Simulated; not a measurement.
# Cu3Si2Hg2Se8: the cost of one run

Program: an electronic-structure code. Level of theory: DFT r2SCAN+D3(BJ), plane waves, PAW, scalar-relativistic, no spin polarisation. These are calculated values, not measurements.

### 1 The starting structure

The cell holds 15 atoms (Cu3Hg2Se8Si2): a = 8.206 Å, b = 6.929 Å, c = 6.717 Å, α = 90.00°, β = 90.00°, γ = 90.00°.

As a file:

```
Si Cu Hg Se
1.0
     8.20566    0.00000    0.00000
     0.00000    6.92921    0.00000
     0.00000    0.00000    6.71685
Si Cu Hg Se
2 3 2 8
Direct
  0.00000 0.67890 0.00031
  0.50000 0.32110 0.50031
  0.24745 0.82381 0.51139
  0.74745 0.17619 0.01139
  0.75255 0.82381 0.51139
  0.00000 0.34905 0.51383
  0.50000 0.65095 0.01383
  0.00000 0.34899 0.91785
  0.50000 0.65101 0.41785
  0.22699 0.84474 0.87380
  0.27301 0.15526 0.37380
  0.72699 0.15526 0.37380
  0.77301 0.84474 0.87380
  0.00000 0.70853 0.35012
  0.50000 0.29147 0.85012
```

### 2 Run 1

80 steps of 2 fs under a Langevin thermostat at 900 K.

input.yaml

```yaml
crystal:
  lattice:
    - [8.205655, 0.0, 0.0]
    - [0.0, 6.929208, 0.0]
    - [0.0, 0.0, 6.716854]
  atoms:
    - { symbol: Si, position: [0.0, 0.678895, 0.000311] }
    - { symbol: Si, position: [0.5, 0.321105, 0.500311] }
    - { symbol: Cu, position: [0.247454, 0.823808, 0.511391] }
    - { symbol: Cu, position: [0.747454, 0.176192, 0.011391] }
    - { symbol: Cu, position: [0.752546, 0.823808, 0.511391] }
    - { symbol: Hg, position: [0.0, 0.349048, 0.513833] }
    - { symbol: Hg, position: [0.5, 0.650952, 0.013833] }
    - { symbol: Se, position: [0.0, 0.348986, 0.917849] }
    - { symbol: Se, position: [0.5, 0.651014, 0.417849] }
    - { symbol: Se, position: [0.226989, 0.844738, 0.873802] }
    - { symbol: Se, position: [0.273011, 0.155262, 0.373802] }
    - { symbol: Se, position: [0.726989, 0.155262, 0.373802] }
    - { symbol: Se, position: [0.773011, 0.844738, 0.873802] }
    - { symbol: Se, position: [0.0, 0.708527, 0.350121] }
    - { symbol: Se, position: [0.5, 0.291473, 0.850121] }
total_charge: -1
basis:
  ecutwfc: 500.0
kpoints:
  mp_grid: { grid: [2, 2, 2] }
hamiltonian:
  xc: r2scan
  dispersion: d3bj
scf:
  occupations: { method: fermi_dirac, width: 0.05 }
  lower_state_search: "off"
md:
  timestep: 2
  n_steps: 80
  ensemble: nvt_langevin
  temperature: 900.0
  initial_velocities: maxwell_boltzmann
  seed: 77606
  friction: 0.05
```

Run with:

```console
> dft run input.yaml --threads 4 --pin off --max-ram 10240MiB --backend cpu --events-out ev --progress --plain --runs-dir out
```

What time and memory should one allow on 4 threads of Arm Neoverse V1, shared host?

About 29 min, with a peak of 2.5 GiB.
